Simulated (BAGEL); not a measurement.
# SiN2H5F (SMILES N[SiH](N)F): HF/3-21G (density fitting with qzvpp-jkfit)

What is the vertical singlet–triplet gap of SiN2H5F at HF/3-21G (density fitting with qzvpp-jkfit)? 

The calculation is run with BAGEL 1.2.2.

1 further run of the same task is left out (set aside as unsound or not needed).

**1. Starting point**

The species is SiN2H5F (9 atoms), meant as a singlet with charge 0. SMILES: `N[SiH](N)F`. The shape is that of a PBE0-D4/def2-TZVP optimisation. This is one conformer, not always the lowest.

Bond lengths: N1–Si2 1.699 Å, Si2–N3 1.694 Å, Si2–F4 1.604 Å, N1–H5 1.006 Å, N1–H6 1.006 Å, Si2–H7 1.482 Å, N3–H8 1.006 Å, N3–H9 1.007 Å. Some angles: N1–Si2–N3 107.9°, N1–Si2–F4 103.7°, N3–Si2–F4 116.3°, N1–Si2–H7 118.9°, N3–Si2–H7 106.1°, F4–Si2–H7 104.4°, Si2–N1–H5 121.0°, Si2–N1–H6 121.2°, Si2–N3–H8 121.4°, Si2–N3–H9 121.8°.

**2. The energy at HF/3-21G (density fitting with qzvpp-jkfit)**

The input, calc.json:

```json
{ "bagel" : [

{
  "title" : "molecule",
  "basis" : "3-21g",
  "df_basis" : "qzvpp-jkfit",
  "angstrom" : "true",
  "geometry" : [
    { "atom" : "N", "xyz" : [      -0.745300,       1.091200,      -0.553800 ] },
    { "atom" : "Si", "xyz" : [       0.360600,      -0.187700,      -0.386700 ] },
    { "atom" : "N", "xyz" : [       0.243900,      -0.772200,       1.198500 ] },
    { "atom" : "F", "xyz" : [      -0.056700,      -1.206800,      -1.552400 ] },
    { "atom" : "H", "xyz" : [      -1.091200,       1.362900,      -1.458400 ] },
    { "atom" : "H", "xyz" : [      -0.772300,       1.847100,       0.108800 ] },
    { "atom" : "H", "xyz" : [       1.799800,       0.074400,      -0.624200 ] },
    { "atom" : "H", "xyz" : [       0.995300,      -1.289700,       1.622500 ] },
    { "atom" : "H", "xyz" : [      -0.645500,      -0.965500,       1.628600 ] }
  ]
},

{
  "title" : "hf",
  "charge" : 0
},

{
  "title" : "print",
  "file" : "orbitals.molden",
  "orbitals" : "true"
}

]}
```

The run is started by

```sh
BAGEL_NUM_THREADS=1 BAGEL calc.json > calc.out
```

The log of the run:

```text
* using 1 threads per process

  ===============================================================
  ===============================================================

  *** Geometry ***

  { "atom" : "N", "xyz" : [     -1.408413,      2.062069,     -1.046530 ] },
  { "atom" : "Si", "xyz" : [      0.681435,     -0.354702,     -0.730757 ] },
  { "atom" : "N", "xyz" : [      0.460904,     -1.459247,      2.264837 ] },
  { "atom" : "F", "xyz" : [     -0.107147,     -2.280521,     -2.933611 ] },
  { "atom" : "H", "xyz" : [     -2.062069,      2.575508,     -2.755977 ] },
  { "atom" : "H", "xyz" : [     -1.459435,      3.490513,      0.205602 ] },
  { "atom" : "H", "xyz" : [      3.401129,      0.140596,     -1.179567 ] },
  { "atom" : "H", "xyz" : [      1.880844,     -2.437180,      3.066081 ] },
  { "atom" : "H", "xyz" : [     -1.219818,     -1.824531,      3.077608 ] },

  Number of auxiliary basis functions:      449

  Since a DF basis is specified, we compute 2- and 3-index integrals:
    o Being stored without compression. Storage requirement is 0.009 GB

  Number of basis functions:       50
  Number of electrons      :       42

    * METHOD: MOLECULE                             0.10

  *** RHF ***

  === Nuclear Repulsion ===
   186.1429506586

      * DIIS with orbital gradients will be used.

  === RHF iteration (3-21g) ===
      0       -497.44091214          0.03263171           0.02
      1       -497.58916065          0.01590428           0.02
      2       -497.63226300          0.00111240           0.02
      3       -497.63270496          0.00022404           0.02
      4       -497.63271873          0.00007064           0.02
      5       -497.63272126          0.00001402           0.02
      6       -497.63272140          0.00000302           0.02
      7       -497.63272141          0.00000050           0.02
      8       -497.63272141          0.00000021           0.02
      9       -497.63272141          0.00000007           0.02
     10       -497.63272141          0.00000001           0.02
     11       -497.63272141          0.00000000           0.02
    * SCF iteration converged.

    * Permanent dipole moment:
           (   -0.028929,    -0.516693,    -0.671249) a.u.

    * METHOD: HF                                   0.33

    * METHOD: PRINT                                0.00

  ===============================================================
```

It took 1.3 s on 1 thread of Intel Xeon 6975P-C (Granite Rapids), shared host; peak memory 0.079 GiB.

**3. The triplet**

The input, job.json:

```json
{ "bagel" : [

{
  "title" : "molecule",
  "basis" : "3-21g",
  "df_basis" : "qzvpp-jkfit",
  "angstrom" : true,
  "geometry" : [
    { "atom" : "N", "xyz" : [      -0.745300,       1.091200,      -0.553800 ] },
    { "atom" : "Si", "xyz" : [       0.360600,      -0.187700,      -0.386700 ] },
    { "atom" : "N", "xyz" : [       0.243900,      -0.772200,       1.198500 ] },
    { "atom" : "F", "xyz" : [      -0.056700,      -1.206800,      -1.552400 ] },
    { "atom" : "H", "xyz" : [      -1.091200,       1.362900,      -1.458400 ] },
    { "atom" : "H", "xyz" : [      -0.772300,       1.847100,       0.108800 ] },
    { "atom" : "H", "xyz" : [       1.799800,       0.074400,      -0.624200 ] },
    { "atom" : "H", "xyz" : [       0.995300,      -1.289700,       1.622500 ] },
    { "atom" : "H", "xyz" : [      -0.645500,      -0.965500,       1.628600 ] }
  ]
},

{ "title" : "uhf", "nopen" : 2 },

{ "title" : "print", "file" : "orbitals.molden", "orbitals" : true }

]}
```

The run is started by

```sh
BAGEL_NUM_THREADS=1 BAGEL job.json > job.out
```

The log of the run:

```text
* using 1 threads per process

  ===============================================================
  ===============================================================

  *** Geometry ***

  { "atom" : "N", "xyz" : [     -1.408413,      2.062069,     -1.046530 ] },
  { "atom" : "Si", "xyz" : [      0.681435,     -0.354702,     -0.730757 ] },
  { "atom" : "N", "xyz" : [      0.460904,     -1.459247,      2.264837 ] },
  { "atom" : "F", "xyz" : [     -0.107147,     -2.280521,     -2.933611 ] },
  { "atom" : "H", "xyz" : [     -2.062069,      2.575508,     -2.755977 ] },
  { "atom" : "H", "xyz" : [     -1.459435,      3.490513,      0.205602 ] },
  { "atom" : "H", "xyz" : [      3.401129,      0.140596,     -1.179567 ] },
  { "atom" : "H", "xyz" : [      1.880844,     -2.437180,      3.066081 ] },
  { "atom" : "H", "xyz" : [     -1.219818,     -1.824531,      3.077608 ] },

  Number of auxiliary basis functions:      449

  Since a DF basis is specified, we compute 2- and 3-index integrals:
    o Being stored without compression. Storage requirement is 0.009 GB

  Number of basis functions:       50
  Number of electrons      :       42

    * METHOD: MOLECULE                             0.12

  *** Open-shell HF ***

  === Nuclear Repulsion ===
   186.1429506586

      * DIIS with orbital gradients will be used.

  === UHF iteration (3-21g) ===
      0       -497.08659288          0.05866836           0.05
      1       -497.26717746          0.03350993           0.05
      2       -497.32714346          0.01854211           0.05
      3       -497.34940010          0.00339268           0.05
      4       -497.35817079          0.00144661           0.07
      5       -497.36046605          0.00064089           0.07
      6       -497.36097165          0.00035320           0.07
      7       -497.36115002          0.00011041           0.07
      8       -497.36116130          0.00005650           0.07
      9       -497.36116398          0.00002843           0.07
     10       -497.36116512          0.00001856           0.07
     11       -497.36116585          0.00001173           0.06
     12       -497.36116611          0.00000801           0.05
     13       -497.36116624          0.00000571           0.05
     14       -497.36116633          0.00000374           0.05
     15       -497.36116636          0.00000230           0.05
     16       -497.36116637          0.00000101           0.06
     17       -497.36116637          0.00000051           0.08
     18       -497.36116637          0.00000029           0.08
     19       -497.36116637          0.00000018           0.08
     20       -497.36116637          0.00000011           0.06
     21       -497.36116637          0.00000007           0.06
     22       -497.36116637          0.00000005           0.07
     23       -497.36116637          0.00000004           0.06
     24       -497.36116637          0.00000002           0.07
     25       -497.36116637          0.00000001           0.07
     26       -497.36116637          0.00000001           0.07
    * SCF iteration converged.

    * S^2 (UHF) is 2.0044

    * Permanent dipole moment:
           (    0.074461,    -0.002172,    -0.861830) a.u.

    * METHOD: UHF                                  1.82

    * METHOD: PRINT                                0.00

  ===============================================================
```

It took 3.3 s on 1 thread of Intel Xeon 6975P-C (Granite Rapids), shared host; peak memory 0.079 GiB.

**4. Results**

Level: HF/3-21G (density fitting with qzvpp-jkfit).

| quantity | value |
| --- | --- |
| singlet: total energy | -497.63272 Eh |
| singlet: dipole moment | 2.15 D |
| singlet: HOMO energy | -10.87 eV |
| singlet: LUMO energy | 6.50 eV |
| singlet: HOMO–LUMO gap | 17.37 eV |
| triplet: total energy | -497.36117 Eh |
| triplet: dipole moment | 2.20 D |
| triplet: ⟨S²⟩ | 2.004 |
| vertical energy of the triplet above the singlet | 7.389 eV |

At this shape the triplet lies 7.39 eV (713 kJ/mol) above the singlet.
